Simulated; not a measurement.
# Ir5Rh: a trial structure relaxed

The task: take a trial cell of Ir5Rh to zero force and stress.

Method: DFT PBE, scalar-relativistic, plane waves, PAW.

## 1. Starting point

The structure is tetragonal, space group P4/mmm (No. 123). Conventional cell: a = 2.712 Å, b = 2.712 Å, c = 11.507 Å, α = 90.00°, β = 90.00°, γ = 90.00°. Around Ir (site symmetry 4mm) lie 8 Ir at 2.71 Å and 4 Rh at 2.71 Å. Around Ir (site symmetry 4mm) lie 12 Ir at 2.71 Å. Ir (site symmetry 4/mmm) is surrounded by 12 Ir at 2.71 Å. Rh (site symmetry 4/mmm) has 4 Rh at 2.71 Å and 8 Ir at 2.71 Å as nearest neighbours.

As a file:

```cif
data_structure
_symmetry_space_group_name_H-M 'P4/mmm'
_symmetry_Int_Tables_number 123
_cell_length_a 2.7122
_cell_length_b 2.7122
_cell_length_c 11.5068
_cell_angle_alpha 90.000
_cell_angle_beta 90.000
_cell_angle_gamma 90.000
_cell_volume 84.64
loop_
_atom_site_label
_atom_site_type_symbol
_atom_site_symmetry_multiplicity
_atom_site_Wyckoff_symbol
_atom_site_fract_x
_atom_site_fract_y
_atom_site_fract_z
_atom_site_occupancy
Ir1 Ir 2 h 0.50000 0.50000 0.16667 1
Ir2 Ir 2 g 0.00000 0.00000 0.33333 1
Ir3 Ir 1 d 0.50000 0.50000 0.50000 1
Rh1 Rh 1 a 0.00000 0.00000 0.00000 1
```


## 2. Probe: one point on a coarse mesh

The input, input.yaml:

```yaml
crystal:
  lattice:
    - [2.71218765, 0.0, 0.0]
    - [0.0, 2.71218765, 0.0]
    - [0.0, 0.0, 11.5068377]
  atoms:
    - { symbol: Ir, position: [0.5, 0.5, 0.16666667] }
    - { symbol: Ir, position: [0.0, 0.0, 0.33333333] }
    - { symbol: Ir, position: [0.5, 0.5, 0.5] }
    - { symbol: Ir, position: [0.0, 0.0, 0.66666667] }
    - { symbol: Ir, position: [0.5, 0.5, 0.83333333] }
    - { symbol: Rh, position: [0.0, 0.0, 0.0] }
basis:
  ecutwfc: 420
kpoints:
  mp_grid: { grid: [6, 6, 2] }
hamiltonian:
  xc: pbe
scf:
  occupations: { method: gaussian, width: 0.1 }
  lower_state_search: "off"
output:
  forces: true
  stress: true
  eigenvalues: true
```

Started as:

```bash
> dft run input.yaml --threads 1 --pin off --max-ram 2560MiB --backend cpu --events-out ev --progress --plain --runs-dir out
```

Log, cut to the lines that bear on the results:

```text
Warning: RAYON_NUM_THREADS=1 ignored (pool sized by the plan → 1); use --threads N
[...]
Pseudopotentials: kind: paw
Pseudopotential: Ir, paw, valence charge 17, recommended cutoff 420 eV (normal), Ir.paw
Pseudopotential: Rh, paw, valence charge 17, recommended cutoff 420 eV (normal), Rh.paw
Functional definition: PBE
[...]
Crystal: 6 atoms, lattice volume = 84.644 Å³
Basis set: ecut = 420 eV, 1683 PW (Γ), exchange–correlation on 40×40×160 points (8 copies of the dense FFT grid, shifted against one another)
Bands: 62, of which v1, the nominal top of the filled ones, is band 51 counted from 1 (50 counted from 0)
Symmetry: 16 space group operations
Space group: P4/mmm (ITA 123), of the structure as read, at distance tolerance 4.4e-5 Å
[...]
SCF converged after 7 iterations
Free energy (F): -66079.448774 eV
[...]
E sigma→0 (E₀):  -66079.444098 eV
Entropy (-TS):   -0.009352 eV (-1.559 meV/atom)
Fermi energy:    25.044178 eV
[...]
--- Forces (eV/Å), atoms counted from 1 ---
  atom   1  Ir     0.00000000     0.00000000     0.19445922
  atom   2  Ir     0.00000000     0.00000000    -0.33283552
  atom   3  Ir     0.00000000     0.00000000     0.00000000
  atom   4  Ir     0.00000000     0.00000000     0.33283552
  atom   5  Ir     0.00000000     0.00000000    -0.19445922
  atom   6  Rh     0.00000000     0.00000000     0.00000000
[...]
--- Stress (GPa, compression-positive) ---
        9.186095       0.000000       0.000000
        0.000000       9.186095       0.000000
        0.000000       0.000000       3.862522
  P = ⅓ Tr σ = 7.4116 GPa (74.116 kbar)
--- Band table (eV; the first three rows and the last of 20) ---
[...]
```

Wall time 2.6 s (1 thread of Intel Xeon 6975P-C (Granite Rapids), shared host); peak memory 0.42 GiB.

From the probe: pressure 7.4 GPa, largest force 0.33 eV/Å, gap on this mesh none (metal). A guess like this is first relaxed loosely on the coarse mesh.

(Part 1 of 3 ends here.)
